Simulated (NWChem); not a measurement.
System: C2H2Cl2 cation, doublet; SMILES of the neutral closed-shell parent C(/Cl)=C\Cl

Here is an NWChem input.

```
start job
memory heap 200 mb stack 900 mb global 1100 mb
charge 1
geometry units angstroms noautosym nocenter noautoz
  Cl     0.044459    -2.108729     0.000000
  C     -0.462934    -0.523900     0.000000
  C      0.462934     0.523900     0.000000
  Cl    -0.044459     2.108729     0.000000
  H     -1.536954    -0.346593     0.000000
  H      1.536954     0.346593     0.000000
end
basis spherical
  Cl library 6-31g*
  C library 6-31g*
  H library 6-31g*
end
dft
  odft
  mult 2
  xc b3lyp
  iterations 150
end
cosmo
  do_cosmo_smd true
  solvent thf
end
task dft energy
```

In the optimisation the excess spin sits in au (C2h, its own frame). Coordinates come from a B3LYP/6-31G* (spherical d), spin-unrestricted optimisation. This spin state was assumed; another may lie lower. No stability test was run on the SCF state. Solvent: tetrahydrofuran.

Level: B3LYP/6-31G* with SMD (1 M gas to 1 M solution), gas-phase geometry. Reactions with the solvent are ignored.

What results follow from this input? (B3LYP/6-31G* (spherical d), spin-unrestricted, SMD on the gas-phase geometry.) Quantities: solvation free energy (kcal/mol); cavity-dispersion-structure term (kcal/mol).


```
Item                                         Result
-------------------------------------------  ------
solvation free energy (kcal/mol)              -53.8
cavity-dispersion-structure term (kcal/mol)    -1.0
```
